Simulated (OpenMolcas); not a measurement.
# WH3O4 (WO(OH)3), step by step, part 2 of 2

OpenMolcas 26.06. The steps go on from the part before.

**4. A single-point energy at SC-NEVPT2(1,5)/ANO-RCC-VDZ (DKH2, RICD fitting, pt2 variant SC-NEVPT2) (run 8)**

The input, step8.inp:

```
&GATEWAY
 Coord
 8
 angstrom
 W       -0.164720      -0.039150       0.225740
 O       -1.270950      -0.306150       1.469440
 O        1.405100       0.327350      -0.632520
 H        2.187170       0.506000      -1.160470
 O       -0.672620       1.766490      -0.150530
 H       -1.378930       2.285210       0.264420
 O        0.152300      -1.875920      -0.202600
 H       -0.257350      -2.663830       0.186520
 Basis=ANO-RCC-VDZ
 Group=NoSym
 RICD

&SEWARD

&RASSCF
 FileOrb=$CurrDir/step2.RasOrb
 Spin=2
 Nactel=1 0 0
 Inactive=54
 Ras2=5
 OrbListing=Nothing

&CASPT2
 SC-NEVPT2
```

On the command line:

```
$ export MOLCAS_MEM=1860
$ pymolcas step8.inp > step8.log
```

What it wrote (excerpt; [...] marks lines left out):

```text
--- Start Module: gateway ---
[...]
--- Stop Module: gateway /rc=_RC_ALL_IS_WELL_ ---
[...]
      Basis functions          101
[...]
--- Start Module: rasscf ---
[...]
      Number of active orbitals                  5
[...]
      Spin quantum number                      0.5
[...]
      Active orbitals                            5
[...]
      Number of CSFs                             5
[...]
      Number of root(s) required                 1
[...]
      Convergence after 43 iterations
[...]
      printout of CI-coefficients larger than  0.05 for root  1
      energy=  -16428.909870
      conf/sym  11111     Coeff  Weight
             3  00u00   1.00000 1.00000
      Natural orbitals and occupation numbers for root  1
      sym 1:   0.000000   0.000000   1.000000   0.000000   0.000000
      ************************************************************************************************************************
      *                                                    Final results                                                     *
[...]
::    RASSCF root number  1 Total energy: -16428.90987012
[...]
      Total electronic charge=  109.000000
      Total            charge=   -0.000000
[...]
      Dipole Moment (debye):
      Origin of the operator (angstrom)=   -0.1431   -0.0338    0.1935
                   X=  5.7499E-01               Y=  1.0353E-01               Z= -3.6301E-01           Total=  6.8783E-01
      Quadrupole Moment (debye*angstrom):
[...]
--- Stop Module: rasscf /rc=_RC_ALL_IS_WELL_ ---
[...]
--- Start Module: caspt2 ---
[...]
      E2 (Variational):          -0.7840549209
[...]
      E2 (Variational):          -0.7839096677
      Total energy:          -16429.6937797845
[...]
      Reference weight:           0.77601
[...]
::    SC-NEVPT2 Root  1     Total energy: -16429.69377978
[...]
--- Stop Module: caspt2 /rc=_RC_ALL_IS_WELL_ ---
[...]
```

Wall time 53 s (1 thread of Arm Neoverse V1, shared host); peak memory 0.61 GiB.

**5. All runs side by side**

| run | level | integral approximation | task | energy (Eh) | dipole moment (D) of the reference | wall time |
| --- | --- | --- | --- | --- | --- | --- |
| 1 | ROHF/ANO-RCC-MB (DKH2) | none | energy | -16428.706540 | 0.71 | 23 s |
| 2 | CASSCF(1,5)/ANO-RCC-VDZ (DKH2, RICD fitting, 5 states averaged) | RICD | excited | -16428.905941 | 0.51 | 63 s |
| 3 | CASSCF(1,5)/ANO-RCC-VDZ (DKH2, RICD fitting, multiplet size 2, 5 states averaged) | RICD | magnetism | -16428.905941 | – | 34 s |
| 4 | CASPT2[IPEA 0](1,5)/ANO-RCC-VDZ (DKH2, RICD fitting, ipea shift 0 Eh, multiplet size 2, pt2 variant XMS, 5 states averaged) | RICD | magnetism | -16429.731890 | – | 41 s |
| 5 | PC-NEVPT2(1,5)/ANO-RCC-VDZ (DKH2, RICD fitting, pt2 variant QD-PC-NEVPT2, 5 states averaged) | RICD | excited | -16429.701645 | 0.51 | 43 s |
| 6 | MC-PDFT[tOreLYP](1,5)/ANO-RCC-VDZ (DKH2, RICD fitting, 5 states averaged) | RICD | excited | -16441.233214 | 0.51 | 42 s |
| 7 | CASPT2[IPEA 0](1,5)/ANO-RCC-VDZ (DKH2, RICD fitting, ipea shift 0 Eh, pt2 variant SS) | RICD | energy | -16429.710630 | 0.69 | 53 s |
| 8 | SC-NEVPT2(1,5)/ANO-RCC-VDZ (DKH2, RICD fitting, pt2 variant SC-NEVPT2) | RICD | energy | -16429.693780 | 0.69 | 53 s |

**6. Outcome**

What follows sums up all 2 parts.

```
                                                         quantity            value
                  run 8, SC-NEVPT2(1,5)/ANO-RCC-VDZ: total energy  -16429.69378 Eh
run 8, SC-NEVPT2(1,5)/ANO-RCC-VDZ: dipole moment (CASSCF density)           0.69 D
```

What this shows: In run 1 the basis is minimal, so the values are rough. All runs together took 5.9 min, the longest 63 s.
